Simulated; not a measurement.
# RbS: search for lower mean-field states

The task is a search for lower mean-field states, for RbS.

All numbers are computed with the Python package of the program. Level of theory: PBE+D3(BJ)/def2-SVP.

**1. The system**

Bond lengths: Rb1–S2 3.045 Å.

The script holds or builds the structure itself.

**2. The script**

Contents of states_rbs.py:

```python
"""Does a wider search find a lower mean-field state of RbS?"""

import dft
import numpy as np

molecule = (
    dft.Crystal.molecule()
    .atom("Rb", [0.0, 0.0, 0.0])
    .atom("S", [0.0, 0.0, 3.045])
)
symbols = [site.symbol for site in molecule.cartesian_sites]

start = np.array([site.position_ang for site in molecule.cartesian_sites])
for factor in [1.0, 1.25, 1.6]:
    xyz = (start - start.mean(axis=0)) * factor
    scaled = dft.Crystal.molecule()
    for symbol, place in zip(symbols, xyz):
        scaled = scaled.atom(symbol, place.tolist())
    calculation = (
        scaled.calculation()
        .basis(gaussian="def2-SVP")
        .functional("PBE", dispersion="d3bj")
        .spin("collinear", total=1)
    )
    for search in ("off", "standard"):
        try:
            summary = calculation.scf(lower_state_search=search).run(threads=1).report
        except dft.DftError as error:
            print(f"x{factor} search {search}: {type(error).__name__}")
            continue
        state = summary["mean_field"]["state"]
        print(f"all distances x{factor}, search {search:8s} E = {summary['free_energy_ev']:.5f} eV  <S^2> = {abs(state['spin_squared']):.3f}  other states met: {len(summary['mean_field']['others'])}")
```

**3. The input behind the calls**

The package turns the script's settings into the engine's input (first run):

```yaml
crystal:
  periodic: [false, false, false]
  atoms:
    - { symbol: Rb, position_ang: [0.0, 0.0, -1.5225] }
    - { symbol: S, position_ang: [0.0, 0.0, 1.5225] }
basis:
  gaussian:
    orbitals: def2-SVP
hamiltonian:
  xc: pbe
  dispersion: d3bj
magnetization:
  spin_polarized: true
  initial_magnetization: 1.0
scf:
  lower_state_search: "off"
```

**4. The run**

On the command line:

```console
> python states_rbs.py
```

Output:

```text
all distances x1.0, search off      E = -11482.61424 eV  <S^2> = 0.756  other states met: 0
all distances x1.0, search standard E = -11482.61424 eV  <S^2> = 0.756  other states met: 10
all distances x1.25, search off      E = -11482.02773 eV  <S^2> = 0.779  other states met: 0
all distances x1.25, search standard E = -11482.02773 eV  <S^2> = 0.779  other states met: 13
all distances x1.6, search off      E = -11481.21651 eV  <S^2> = 1.022  other states met: 0
all distances x1.6, search standard E = -11481.21651 eV  <S^2> = 1.022  other states met: 10
```

Run time: 33 s. Hardware: 1 thread of Arm Neoverse V1, shared host; peak memory 0.2 GiB.

**5. What changed from run to run**

The engine's inputs for some of the other runs:

Run 2, against run 1:

```diff
@@ -16 +16 @@
-  lower_state_search: "off"
+  lower_state_search: standard
```

Run 3, against run 1:

```diff
@@ -4,2 +4,2 @@
-    - { symbol: Rb, position_ang: [0.0, 0.0, -1.5225] }
-    - { symbol: S, position_ang: [0.0, 0.0, 1.5225] }
+    - { symbol: Rb, position_ang: [0.0, 0.0, -1.903125] }
+    - { symbol: S, position_ang: [0.0, 0.0, 1.903125] }
```

Run 4, against run 1:

```diff
@@ -4,2 +4,2 @@
-    - { symbol: Rb, position_ang: [0.0, 0.0, -1.5225] }
-    - { symbol: S, position_ang: [0.0, 0.0, 1.5225] }
+    - { symbol: Rb, position_ang: [0.0, 0.0, -1.903125] }
+    - { symbol: S, position_ang: [0.0, 0.0, 1.903125] }
@@ -16 +16 @@
-  lower_state_search: "off"
+  lower_state_search: standard
```

**6. What each run gave**

One row for each of the 6 runs:

| run | search | energy from run 1 (eV) | <S²> | SCF cycles | CPU time (s) |
| --- | --- | --- | --- | --- | --- |
| 1 | off | 0.0000 | 0.76 | 18 | 1 |
| 2 | standard | 0.0000 | 0.76 | 101 | 7.7 |
| 3 | off | 0.5865 | 0.78 | 20 | 1 |
| 4 | standard | 0.5865 | 0.78 | 138 | 10 |
| 5 | off | 1.3977 | 1.02 | 23 | 1.3 |
| 6 | standard | 1.3977 | 1.02 | 162 | 11 |

**7. What came out**

| quantity | value |
| --- | --- |
| lower state found by the search | none |
| runs compared | 6 |

The search finds no state below that of the single start. The dearest, run 6, took some 11 times as long as run 1. The count of other states can hold repeated and symmetry-equivalent ends of the search; scaling all distances is a test, and for more than two atoms no physical path. def2 sets replace the cores of elements past krypton by effective core potentials. The run takes the species as open-shell (spin multiplicity 2), which needn't be its ground state. The spin state was assumed, and another may lie lower.
